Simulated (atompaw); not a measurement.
**Pseudopotential generation for copper: PAW (atompaw), PBE**

Do these settings give a usable potential? It is generated, then checked for scattering, ghosts and hardness.

Method: atompaw 4.2.0.5, PBE, scalar-relativistic.

## 1. Settings

The settings as typed:

```json
{
 "element": "copper (Cu, Z = 29)",
 "type": "PAW",
 "frozen core": "[Ne]",
 "valence charge": "19",
 "reference configuration": "3s2 3p6 3d10 4s1 4p0",
 "partial waves": "3s (bound): rc 0.95 bohr; 4s (bound): rc 1.75 bohr; 3p (bound): rc 1.20 bohr; 4p (bound, empty): rc 1.75 bohr; 3d (bound): rc 1.75 bohr; 3d channel at -0.05 Ry: rc 1.75 bohr",
 "local potential": "bessel scheme, radius 1.55 bohr",
 "core correction": "smooth core density matched at 1.55 bohr",
 "augmentation charge": "gaussian compensation charge, radius 1.50 bohr; PAW radius 1.75 bohr; waves and projectors: custom polynom2 7 10 vanderbiltortho"
}
```

The outer shells as boxes (Hund's rule for the drawing; the calculation is spin-unpolarised):

```
[Ne] core
3s [↑↓]
3p [↑↓][↑↓][↑↓]
3d [↑↓][↑↓][↑↓][↑↓][↑↓]
4s [↑ ]
4p [  ][  ][  ]
```

An earlier all-electron run gives the scale for the radii.

All-electron outer shells of the reference configuration (PBE, scalar-relativistic, ld1.x):

```tsv
shell	level (eV)	outermost node (bohr)	outermost maximum (bohr)
2s	-1062.47	0.07	0.20
2p	-916.98	–	0.16
3s	-114.70	0.29	0.61
3p	-72.14	0.26	0.62
3d	-5.04	–	0.60
4s	-4.61	0.89	2.27
4p	-0.70	0.97	3.65
```

## 2. Generating the potential

Input file Cu.input:

```
Cu 29
GGA-PBE scalarrelativistic loggrid 1500 logderivrange -10 5 376
4 4 3 0 0 0
4 0 1
4 1 0
0 0 0
c
c
v
v
c
v
v
v
2
1.75 1.50 1.55 1.55
n
n
y
-0.05
n
custom polynom2 7 10 vanderbiltortho gaussian
bessel
0.95
1.75
1.20
1.75
1.75
1.75
PWSCFOUT
UPFDX 0.0125d0 UPFXMIN -7.d0 UPFZMESH 29.d0
END
```

Run with:

```console
$ atompaw < Cu.input > Cu.log
```

What the program wrote to the file Cu (summary file):

```text
 Completed calculations for Cu (AE)

 Exchange-correlation type: GGA, Perdew-Burke-Ernzerhof

 Radial integration grid is logarithmic 
 r0 =   2.8831811E-04 h =   8.3612251E-03   n =      1500 rmax =   8.0000000E+01

 Scalar relativistic calculation

 AEatom converged in  38 iterations
   nz     =  29.00
   delta  =       7.356348099159E-17

 All Electron Orbital energies:         
  n  l      occupancy      energy
  1  0      2.0000000E+00 -6.5054903E+02
  2  0      2.0000000E+00 -7.8090464E+01
  3  0      2.0000000E+00 -8.4306053E+00
  4  0      1.0000000E+00 -3.3883346E-01
  2  1      6.0000000E+00 -6.7396579E+01
  3  1      6.0000000E+00 -5.3024977E+00
  4  1      0.0000000E+00 -5.1232740E-02
  3  2      1.0000000E+01 -3.7034877E-01

 Total energy
   Total                    :    -3309.69835494030622

 ---
 Completed calculations for Cu (SC)

 Exchange-correlation type: GGA, Perdew-Burke-Ernzerhof

 Radial integration grid is logarithmic 
 r0 =   2.8831811E-04 h =   8.3612251E-03   n =      1500 rmax =   8.0000000E+01

 Scalar relativistic calculation

 SCatom converged in   1 iterations
   nz     =  29.00
   delta  =       6.677474238336E-17

 Valence Electron Orbital energies:         
  n  l      occupancy      energy
   3  0      2.0000000E+00 -8.4306053E+00
   4  0      1.0000000E+00 -3.3883346E-01
   3  1      6.0000000E+00 -5.3024977E+00
   4  1      0.0000000E+00 -5.1232740E-02
   3  2      1.0000000E+01 -3.7034877E-01

 Total energy
   Total                    :    -3309.69835494210110
   Valence                  :     -486.61144221567326

 PAW parameters: 
       lmax =            2
         rc =    1.7520487742304323     
        irc =         1043
   rc_shape =    1.5072051654340812     
    rc_vloc =    1.5584757250694041     
    rc_core =    1.5584757250694041     
   Vloc: truncated form - Vps(r)=A.sin(qr)/r for r<rc
   Projector type: improved polynomial pseudization + Vanderbilt ortho.
   Gaussian compensation charge shape with gausstol =   1.0000E-04

 Number of basis functions     6
 No.   n  nodes  l      Energy         Cp coeff         Occ
  1    3    2    0   -0.8430605E+01 -0.1556047E+00  0.2000000E+01
  2    4    3    0   -0.3388335E+00  0.8600927E+01  0.1000000E+01
  3    3    1    1   -0.5302498E+01 -0.5848197E+00  0.6000000E+01
  4    4    2    1   -0.5123274E-01  0.5828914E+02  0.0000000E+00
  5    3    0    2   -0.3703488E+00  0.2080962E+04  0.1000000E+02
  6  999    1    2   -0.5000000E-01  0.7351711E+02  0.0000000E+00

 Eigenvalues of overlap operator (in the basis of projectors):
    1        2.64557840E-01
    2        6.80578063E-01
    3        2.15124988E+00
    4        4.91458027E+01
    5        1.16563442E+03
    6        2.17984714E+04

 Orbital leakage outside PAW augmentation regions
   orb  is_core?  %out_of_sphere
   1 0    T           0.00
   2 0    T           0.00
   3 0    F           0.29
   4 0    F          85.56
   2 1    T           0.00
   3 1    F           0.83
   4 1    F          97.33
   3 2    F          12.64

 Summary of PAW energies
   Total valence energy     :   -486.61141497863514
   Smooth energy            :     87.53546492388513
   One center               :   -574.14687990252025
   Smooth kinetic           :     38.76122085965905
   Vloc energy              :     25.75269525839086
   Smooth exch-corr         :     -9.99156996218593
   One-center xc            :   -125.07566419821464
```

It took 4.5 s on 1 thread of AMD EPYC 9R45, shared host.

All-electron and pseudo partial waves u(r) = r·R(r), from the program's wave files:

| r (bohr) | 3d AE | 3d PS | 4p AE | 4p PS |
| --- | --- | --- | --- | --- |
| 0.067 | 0.0410 | 0.0003 | 0.0536 | 0.0000 |
| 0.135 | 0.1921 | 0.0022 | 0.0741 | -0.0001 |
| 0.202 | 0.3910 | 0.0073 | 0.0413 | 0.0000 |
| 0.269 | 0.5826 | 0.0168 | -0.0118 | 0.0002 |
| 0.337 | 0.7406 | 0.0317 | -0.0630 | 0.0008 |
| 0.404 | 0.8530 | 0.0522 | -0.1003 | 0.0020 |
| 0.471 | 0.9247 | 0.0784 | -0.1218 | 0.0040 |
| 0.538 | 0.9618 | 0.1100 | -0.1288 | 0.0070 |
| 0.606 | 0.9720 | 0.1472 | -0.1240 | 0.0113 |
| 0.673 | 0.9625 | 0.1879 | -0.1104 | 0.0169 |
| 0.740 | 0.9398 | 0.2314 | -0.0907 | 0.0239 |
| 0.808 | 0.9080 | 0.2772 | -0.0667 | 0.0326 |
| 0.875 | 0.8716 | 0.3222 | -0.0406 | 0.0428 |
| 0.942 | 0.8325 | 0.3653 | -0.0135 | 0.0547 |
| 1.010 | 0.7919 | 0.4054 | 0.0145 | 0.0682 |
| 1.077 | 0.7521 | 0.4397 | 0.0417 | 0.0830 |
| 1.144 | 0.7131 | 0.4677 | 0.0683 | 0.0990 |
| 1.212 | 0.6749 | 0.4889 | 0.0944 | 0.1162 |
| 1.279 | 0.6389 | 0.5027 | 0.1190 | 0.1339 |
| 1.346 | 0.6046 | 0.5101 | 0.1425 | 0.1521 |
| 1.413 | 0.5722 | 0.5115 | 0.1648 | 0.1705 |
| 1.481 | 0.5411 | 0.5072 | 0.1862 | 0.1891 |
| 1.548 | 0.5122 | 0.4970 | 0.2061 | 0.2073 |
| 1.615 | 0.4851 | 0.4806 | 0.2249 | 0.2252 |
| 1.683 | 0.4591 | 0.4587 | 0.2428 | 0.2428 |
| 1.750 | 0.4351 | 0.4351 | 0.2593 | 0.2593 |

## 3. Does it scatter like the atom?

Taken from the files of the generation run. The phase is arctan(r·u′/u) with u = r·R, unwrapped, with energies in Ry. A pole is an energy at which the radial function vanishes at the test radius. The pseudo phase is shifted by a multiple of π to meet the all-electron one at the reference energy. Levels narrower than the energy grid can be missing from the poles. The last column is the largest difference on the grid between −1 and +1 Ry.

```tsv
channel	radius (bohr)	reference (Ry)	poles AE	poles PS	window around the reference with phases within 0.05 rad (Ry)	largest difference near zero (rad)
s	1.75	-0.34	-8.34	-8.34	the whole range	0.001
p	1.75	-0.05	-5.14	-5.14	below 2.1	0.003
d	1.75	-0.37	0.16	0.16	below 3.7	0.000
```

Phases (rad) along the scan:

| E (Ry) | p AE | p PS | d AE | d PS |
| --- | --- | --- | --- | --- |
| -10.00 | 1.378 | 1.380 | 1.395 | 1.396 |
| -9.52 | 1.371 | 1.374 | 1.391 | 1.391 |
| -9.04 | 1.364 | 1.367 | 1.386 | 1.387 |
| -8.56 | 1.356 | 1.359 | 1.381 | 1.382 |
| -8.08 | 1.347 | 1.350 | 1.376 | 1.377 |
| -7.60 | 1.335 | 1.338 | 1.371 | 1.371 |
| -7.12 | 1.319 | 1.322 | 1.364 | 1.365 |
| -6.64 | 1.295 | 1.298 | 1.357 | 1.358 |
| -6.16 | 1.247 | 1.251 | 1.349 | 1.350 |
| -5.68 | 1.051 | 1.057 | 1.341 | 1.341 |
| -5.20 | -1.514 | -1.514 | 1.331 | 1.331 |
| -4.72 | -1.723 | -1.721 | 1.319 | 1.320 |
| -4.24 | -1.776 | -1.774 | 1.306 | 1.306 |
| -3.76 | -1.808 | -1.806 | 1.289 | 1.290 |
| -3.28 | -1.834 | -1.832 | 1.269 | 1.269 |
| -2.80 | -1.859 | -1.858 | 1.242 | 1.243 |
| -2.32 | -1.887 | -1.885 | 1.205 | 1.205 |
| -1.84 | -1.919 | -1.917 | 1.146 | 1.147 |
| -1.36 | -1.957 | -1.956 | 1.033 | 1.033 |
| -0.88 | -2.005 | -2.004 | 0.685 | 0.685 |
| -0.40 | -2.068 | -2.068 | -0.864 | -0.864 |
| 0.08 | -2.154 | -2.154 | -1.530 | -1.530 |
| 0.56 | -2.280 | -2.279 | -1.702 | -1.702 |
| 1.04 | -2.473 | -2.467 | -1.795 | -1.795 |
| 1.52 | -2.777 | -2.758 | -1.869 | -1.868 |
| 2.00 | -3.210 | -3.166 | -1.943 | -1.941 |
| 2.48 | -3.660 | -3.599 | -2.032 | -2.026 |
| 2.96 | -3.992 | -3.930 | -2.152 | -2.139 |
| 3.44 | -4.204 | -4.148 | -2.333 | -2.301 |
| 3.92 | -4.341 | -4.290 | -2.627 | -2.552 |
| 4.40 | -4.434 | -4.386 | -3.082 | -2.936 |
| 4.88 | -4.501 | -4.456 | -3.595 | -3.409 |

## 4. Cutoff and ghost test in a Bessel basis

This step uses the generator's waves and projectors in a separate script. Basis: spherical Bessel functions vanishing at 20 bohr, q² up to the cutoff; potential fixed at the reference.

All-electron valence levels (Ry): 3s -8.4306, 4s -0.3388, 3p -5.3025, 4p -0.0512, 3d -0.3703. The lowest levels of each channel (Ry) by cutoff; the last column sums, over occupied levels, occupation times the distance from the level at 400 Ry. A positive value at high cutoff is not a bound level.

| cutoff (Ry) | s #1 | s #2 | p #1 | p #2 | d #1 | f #1 | Σ f·Δε (mRy) |
| --- | --- | --- | --- | --- | --- | --- | --- |
| 8 | -5.4235 | -0.3017 | -0.6015 | -0.0108 | 0.0626 | 0.1119 | 38574.7 |
| 25 | -8.3950 | -0.3388 | -5.2678 | -0.0511 | -0.3692 | 0.1119 | 279.2 |
| 50 | -8.4155 | -0.3388 | -5.2866 | -0.0511 | -0.3698 | 0.1119 | 118.5 |
| 100 | -8.4186 | -0.3388 | -5.2915 | -0.0511 | -0.3700 | 0.1119 | 81.5 |
| 180 | -8.4198 | -0.3388 | -5.2935 | -0.0511 | -0.3703 | 0.1119 | 64.3 |
| 400 | -8.4284 | -0.3388 | -5.3012 | -0.0511 | -0.3703 | 0.1119 | 0.0 |

The sum stays within 10 mRy only somewhere over 300 Ry and within 1 mRy only somewhere over 300 Ry. The sum leaves out empty levels, which can need more. Ghost test: no level below the all-electron spectrum of its channel (s, p, d, f tested).

## 5. Summary of results

```
                                                quantity                                      value
               cutoffs for 10 and 1 mRy, occupied levels                over 300 Ry and over 300 Ry
                                            bound ghosts                                 none found
largest phase difference near zero energy, channels read                                  0.003 rad
         lowest eigenvalue of the overlap (Bessel basis)                                  0.613 (s)
        share of valence orbitals outside the PAW sphere  3s 0 %, 4s 86 %, 3p 1 %, 4p 97 %, 3d 13 %
                                                UPF file                                    written
```

In words: The potential is very hard: the looser tolerance needs over 300 Ry. It is free of bound ghosts as far as tested. Near zero energy the phases of the channels with partial waves agree within 0.003 rad. These are tests on the free atom; a crystal test is still owed.
